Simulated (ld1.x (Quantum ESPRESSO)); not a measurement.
# Pseudopotential generation for erbium: TM, LDA (PW92)

Do these settings give a usable potential? It is generated, then checked for transferability, scattering, ghosts and hardness.

Program: ld1.x (Quantum ESPRESSO) 7.5. Reference atom: LDA (PW92), scalar-relativistic, spherical and spin-unpolarised. All values are calculated.

### 1 The design

Typed settings, in words:

| Quantity | Value |
| --- | --- |
| element | erbium (Er, Z = 68) |
| type | norm-conserving Troullier–Martins (Kleinman–Bylander form) |
| frozen core | [Kr] 4d10 |
| valence charge | 22 |
| reference configuration | 4f12 5s2 5p6 5d0 6s1 6p0 (charge +1) |
| partial waves | 5s (bound): rc 1.95 bohr; 5d (bound, empty): rc 0.65 bohr; 4f (bound): rc 0.70 bohr; 5p (bound): rc 1.55 bohr |
| occupied shells without a wave | 6s |
| local potential | the p channel |
| core correction | Bessel-smoothed model core, default radius (core density twice the valence density) |

The nodes and maxima of the atom's own shells, from an earlier all-electron run, set the scale for the radii.

All-electron outer shells of the reference configuration (LDA (PW92), scalar-relativistic, ld1.x):

| shell | level (eV) | outermost node (bohr) | outermost maximum (bohr) |
| --- | --- | --- | --- |
| 4p | -320.58 | 0.27 | 0.49 |
| 4d | -171.85 | 0.25 | 0.51 |
| 5s | -58.76 | 0.60 | 1.11 |
| 5p | -33.25 | 0.65 | 1.28 |
| 4f | -10.02 | – | 0.51 |
| 6s | -9.33 | 1.51 | 3.14 |
| 5d | -6.94 | 0.73 | 2.00 |
| 6p | -5.62 | 1.84 | 4.08 |

### 2 Generation

Er.in reads:

```
 &input
   title='Er', zed=68., rel=1, dft='PW', iswitch=3,
   config='[Xe] 4f12 5d0 6s1 6p0',
   nld=4, rlderiv=2.15, eminld=-6.0, emaxld=5.0, deld=0.02
 /
 &inputp
   pseudotype=2, tm=.true., lloc=1,
   nlcc=.true., new_core_ps=.true.,
   file_pseudopw='Er.UPF', file_wfcaegen='ae.wfc', file_wfcncgen='nc.wfc', file_beta='beta', file_chi='chi'
 /
4
5S  1  0   2.00   0.00  1.95  1.95  0.0
5D  3  2   0.00   0.00  0.65  0.65  0.0
4F  4  3  12.00   0.00  0.70  0.70  0.0
5P  2  1   6.00   0.00  1.55  1.55  0.0
 &test
   configts(1)='4f12 5s2 5p6 5d0 6s1 6p0'
 /
```

The run is started by

```sh
$ ld1.x < Er.in > Er.out
```

What the program wrote to Er.out (without the banner and most projector matrices):

```text
     Program LD1 v.7.5
     --------------------------- All-electron run ----------------------------

     Er
     scalar relativistic calculation

     atomic number is 68.00
     dft =PW   lsd =0 sic =0 latt =0  beta=0.20 tr2=1.0E-14
     Exchange-correlation= PW
                           (   1   4   0   0   0   0   0)
     mesh =1267 r(mesh) = 100.03222 a.u. xmin = -7.00 dx = 0.01250
     1 Ry =  13.60569312 eV, c = 137.03599908

     n l     nl                  e(Ry)          e(Ha)          e(eV)
     1 0     1S 1( 2.00)     -4213.8351     -2106.9176    -57332.1478
     2 0     2S 1( 2.00)      -708.3955      -354.1978     -9638.2120
     2 1     2P 1( 6.00)      -626.8436      -313.4218     -8528.6417
     3 0     3S 1( 2.00)      -159.0604       -79.5302     -2164.1264
     3 1     3P 1( 6.00)      -134.2562       -67.1281     -1826.6492
     4 0     4S 1( 2.00)       -31.7232       -15.8616      -431.6162
     4 1     4P 1( 6.00)       -23.5619       -11.7810      -320.5766
     3 2     3D 1(10.00)      -103.1541       -51.5770     -1403.4826
     5 0     5S 1( 2.00)        -4.3191        -2.1596       -58.7647
     5 1     5P 1( 6.00)        -2.4437        -1.2218       -33.2480
     4 2     4D 1(10.00)       -12.6311        -6.3155      -171.8546
     4 3     4F 1(12.00)        -0.7368        -0.3684       -10.0248
     5 2     5D 1( 0.00)        -0.5102        -0.2551        -6.9420
     6 0     6S 1( 1.00)        -0.6858        -0.3429        -9.3313
     6 1     6P 1( 0.00)        -0.4130        -0.2065        -5.6194

     final scf error:  3.3E-15 reached in  36 iterations

     Etot =  -26155.733148 Ry,  -13077.866574 Ha, -355866.878624 eV

     Ekin =   28354.036806 Ry,   14177.018403 Ha,  385776.323586 eV
     Encl =  -64178.529773 Ry,  -32089.264887 Ha, -873193.381181 eV
     Eh   =   10207.176855 Ry,    5103.588428 Ha,  138875.715944 eV
     Exc  =    -538.417037 Ry,    -269.208518 Ha,   -7325.536972 eV

     normalization and overlap integrals

     s(1S/1S) =  1.000000  <r> =   0.0204  <r2> =    0.0006  r(max) =   0.0128
     s(2S/2S) =  1.000000  <r> =   0.0865  <r2> =    0.0088  r(max) =   0.0728
     s(2P/2P) =  1.000000  <r> =   0.0767  <r2> =    0.0072  r(max) =   0.0596
     s(3S/3S) =  1.000000  <r> =   0.2256  <r2> =    0.0581  r(max) =   0.2081
     s(3P/3P) =  1.000000  <r> =   0.2247  <r2> =    0.0585  r(max) =   0.2030
     s(4S/4S) =  1.000000  <r> =   0.5084  <r2> =    0.2919  r(max) =   0.4750
     s(4P/4P) =  1.000000  <r> =   0.5394  <r2> =    0.3312  r(max) =   0.4931
     s(3D/3D) =  1.000000  <r> =   0.2039  <r2> =    0.0488  r(max) =   0.1662
     s(5S/5S) =  1.000000  <r> =   1.2522  <r2> =    1.7683  r(max) =   1.1113
     s(5P/5P) =  1.000000  <r> =   1.4944  <r2> =    2.5489  r(max) =   1.2751
     s(4D/4D) =  1.000000  <r> =   0.5841  <r2> =    0.3964  r(max) =   0.5120
     s(4F/4F) =  1.000000  <r> =   0.8265  <r2> =    0.9471  r(max) =   0.5056
     s(5D/5D) =  1.000000  <r> =   2.7703  <r2> =    9.3065  r(max) =   1.9997
     s(6S/6S) =  1.000000  <r> =   3.5822  <r2> =   14.4480  r(max) =   3.1361
     s(6P/6P) =  1.000000  <r> =   4.6542  <r2> =   24.4037  r(max) =   4.0775

     ------------------------ End of All-electron run ------------------------

     --------------------- Generating NC pseudopotential ---------------------

      Generating local pot.: lloc=1, matching radius rcloc =   1.5500

      Computing core charge for nlcc:

       r > 0.67 : true rho core
      Core charge pseudized with two Bessel functions
      Integrated core pseudo-charge :  28.16

      Wfc   5S  rcut= 1.926  Using Troullier-Martins method

      Wfc   5D  rcut= 0.657  Using Troullier-Martins method

      Wfc   4F  rcut= 0.709  Using Troullier-Martins method

     ------------------- End of pseudopotential generation -------------------

     [... the all-electron block is printed once more ...]


     Computing logarithmic derivative in   2.14205

       Warning: n=3, l=2 expected 0 nodes, found 1
       Setting wfc to zero for this iteration
       (This warning will only be printed once per wavefunction)

     Computing logarithmic derivative in   2.14205
     Computing the partial wave expansion
     R is outside the sphere for l=    0 j= 0.00
       no projector for channel:   1
     R is outside the sphere for l=    2 j= 0.00
     R is outside the sphere for l=    3 j= 0.00

     ---------------------- Testing the pseudopotential ----------------------

     Er
     scalar relativistic calculation

     atomic number is 68.00   valence charge is 22.00
     dft =PW   lsd =0 sic =0 latt =0  beta=0.20 tr2=1.0E-14
     mesh =1267 r(mesh) = 100.03222 xmin = -7.00 dx = 0.01250

     n l     nl             e AE (Ry)        e PS (Ry)    De AE-PS (Ry)
     4 3     4F   1(12.00)       -0.73681       -0.73612       -0.00069
     1 0     5S   1( 2.00)       -4.31912       -4.31912       -0.00000
     2 1     5P   1( 6.00)       -2.44368       -2.44370        0.00002
     3 2     5D   1( 0.00)       -0.51023       -0.51023        0.00000
     2 0     6S   1( 1.00)       -0.68584       -0.71595        0.03011  !
     3 1     6P   1( 0.00)       -0.41302       -0.41410        0.00109

     eps = 4.8E-15  iter = 24

     Etot =  -26155.733148 Ry,  -13077.866574 Ha, -355866.878624 eV
     Etotps =  -499.558671 Ry,    -249.779335 Ha,   -6796.841972 eV

     Ekin =     544.457024 Ry,     272.228512 Ha,    7407.715186 eV
     Encl =    -751.867376 Ry,    -375.933688 Ha,  -10229.676787 eV
     Ehrt =     362.099859 Ry,     181.049929 Ha,    4926.619557 eV
     Ecxc =    -167.990842 Ry,     -83.995421 Ha,   -2285.631839 eV
     (Ecc =    -110.317313 Ry,     -55.158657 Ha,   -1500.943510 eV)
     Epseu=    -486.257336 Ry,    -243.128668 Ha,   -6615.868089 eV

     ---------------------- End of pseudopotential test ----------------------
```

Run time: 8.6 s. Hardware: 1 thread of Neoverse-N1, shared host. This counts the later configuration tests of the new file too.

All-electron and pseudo partial waves u(r) = r·R(r), from the program's wave files:

```csv
r (bohr),5s AE,5s PS
0.098,0.0035,0.1018
0.195,0.3291,0.2024
0.292,-0.2309,0.3027
0.390,-0.5551,0.4034
0.488,-0.4278,0.5031
0.585,-0.0719,0.5997
0.682,0.3169,0.6923
0.780,0.6422,0.7787
0.878,0.8681,0.8536
0.975,0.9974,0.9115
1.072,1.0503,0.9480
1.170,1.0463,0.9591
1.268,1.0030,0.9428
1.365,0.9361,0.9015
1.463,0.8555,0.8394
1.560,0.7703,0.7645
1.658,0.6844,0.6830
1.755,0.6029,0.6027
1.852,0.5268,0.5268
1.950,0.4567,0.4567
2.047,0.3943,0.3943
2.145,0.3383,0.3383
2.242,0.2895,0.2895
2.340,0.2466,0.2466
2.438,0.2093,0.2093
2.535,0.1775,0.1775
```

(Continued in part 2 of 2.)
